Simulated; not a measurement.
# HF/STO-3G run of C3H8Si (SMILES CC(C)[SiH])

Aim: the electronic atomisation energy of C3H8Si at HF/STO-3G, from 4 runs. 

The calculation is run with an electronic-structure code.

62 further runs of the same task are left out: 62 set aside as unsound or not needed.

**1. Starting point**

C3H8Si has 12 atoms, charge 0, and is taken as a singlet. SMILES: `CC(C)[SiH]`. The shape is that of a PBE0-D4/def2-TZVP optimisation. This is one conformer, not always the lowest.

Bond lengths: C1–C2 1.513 Å, C2–C3 1.532 Å, C2–Si4 1.900 Å, C1–H5 1.093 Å, C1–H6 1.093 Å, C1–H7 1.096 Å, C2–H8 1.091 Å, C3–H9 1.089 Å, C3–H10 1.146 Å, C3–H11 1.090 Å, Si4–H12 1.529 Å. Some angles: C1–C2–C3 114.4°, C1–C2–Si4 122.7°, C3–C2–Si4 84.0°, C1–C2–H8 111.2°, C3–C2–H8 110.2°, Si4–C2–H8 111.4°, C2–C1–H5 111.1°, C2–C1–H6 110.7°, C2–C1–H7 112.0°, C2–C3–H9 112.0°.

**2. The energy at HF/STO-3G**

in.yaml reads:

```yaml
crystal:
  periodic: [false, false, false]
  atoms:
    - symbol: C
      position_ang: [-0.253100, 0.907000, -1.062800]
    - symbol: C
      position_ang: [0.097600, -0.436300, -0.460200]
    - symbol: C
      position_ang: [0.789900, -0.357500, 0.904100]
    - symbol: Si
      position_ang: [-1.169000, -1.505700, 0.467600]
    - symbol: H
      position_ang: [-0.840100, 0.787500, -1.976500]
    - symbol: H
      position_ang: [-0.850600, 1.498900, -0.364400]
    - symbol: H
      position_ang: [0.640200, 1.486400, -1.322400]
    - symbol: H
      position_ang: [0.694200, -1.034400, -1.150400]
    - symbol: H
      position_ang: [0.750400, 0.645900, 1.325000]
    - symbol: H
      position_ang: [0.284700, -1.010900, 1.698600]
    - symbol: H
      position_ang: [1.807500, -0.747500, 0.908500]
    - symbol: H
      position_ang: [-1.874800, -0.288600, 1.067000]
basis:
  gaussian:
    orbitals: STO-3G
hamiltonian:
  xc: hf
accuracy: high
output: {orbitals: {seedname: orbitals}}
```

Launch:

```
dft run in.yaml --threads 1 --pin off --max-ram 3480MiB --events-out events.jsonl --progress --plain --runs-dir runs
```

The program printed:

```text
Warning: RAYON_NUM_THREADS=1 ignored (pool sized by the plan → 1); use --threads N
Functional definition: HF
  name "HF"
  exchange = exact_x
  correlation = 0
681 factors; integrals over basis functions are off by at most 4.9e-9 eV
mean field evaluation 1: about -10948.7477 eV, gradient 1.3e1 eV
mean field evaluation 2: about -10948.9666 eV, gradient 1.3e1 eV
mean field evaluation 4: about -10949.7741 eV, gradient 8.3e-1 eV
mean field evaluation 8: about -10949.7768 eV, gradient 9.8e-7 eV
mean field -10949.77678010 eV, -402.3968746433 hartree, gradient 7.9e-8 eV, S^2 0.000000; 0 other end points of the search recorded, 0 dependent functions left out
reference -10949.77678010 eV, -402.3968746433 hartree; 20, 20 occupied and 12, 12 virtual orbitals, 681 factors
Total energy: -10949.77678010 eV, -402.3968746433 hartree
```

Run time: 0.24 s. Hardware: 1 thread of Intel Xeon 6975P-C (Granite Rapids), shared host.

**3. The C atom at the same level**

input.yaml reads:

```yaml
crystal:
  periodic: [false, false, false]
  atoms:
    - {symbol: C, position_ang: [0.000000, 0.000000, 0.000000]}
basis:
  gaussian:
    orbitals: STO-3G
magnetization:
  spin_polarized: true
  initial_magnetization: 2
hamiltonian:
  xc: hf
accuracy: high
```

Run the same way, it converges to -37.19839 Eh (log not shown).

**4. The H atom**

job.yaml reads:

```yaml
basis:
  gaussian:
    orbitals: STO-3G
crystal:
  periodic: [false, false, false]
  atoms:
    - {symbol: H, position_ang: [0.000000, 0.000000, 0.000000]}
magnetization:
  spin_polarized: true
  initial_magnetization: 1
hamiltonian:
  xc: hf
accuracy: high
```

Run the same way, it converges to -0.46658 Eh (log not shown).

**5. The Si atom, same level**

job.yaml reads:

```yaml
crystal:
  periodic: [false, false, false]
  atoms:
    - symbol: Si
      position_ang: [0.000000, 0.000000, 0.000000]
basis:
  gaussian:
    orbitals: STO-3G
magnetization:
  spin_polarized: true
  initial_magnetization: 2
hamiltonian:
  xc: hf
accuracy: high
```

Run the same way, it converges to -285.46622 Eh (log not shown).

**6. Outcome**

Level: HF/STO-3G.

| quantity | value |
| --- | --- |
| molecule: total energy | -402.39687 Eh |
| molecule: HOMO energy | -5.99 eV |
| molecule: LUMO energy | 7.43 eV |
| molecule: HOMO–LUMO gap | 13.42 eV |
| C atom: total energy | -37.19839 Eh |
| C atom: ⟨S²⟩ | 2.000 |
| H atom: total energy | -0.46658 Eh |
| H atom: ⟨S²⟩ | 0.750 |
| Si atom: total energy | -285.46622 Eh |
| Si atom: ⟨S²⟩ | 2.000 |
| electronic atomisation energy | 43.615 eV |

In words: Taking the molecule apart into free atoms costs 43.62 eV (4208 kJ/mol), before zero-point energy and without spin-orbit coupling. Hartree–Fock lacks the correlation of the bonding pairs, which as a rule makes this value much too low; in minimal bases other errors can mask that. In a minimal basis such a difference can be off by several eV, whatever the method.
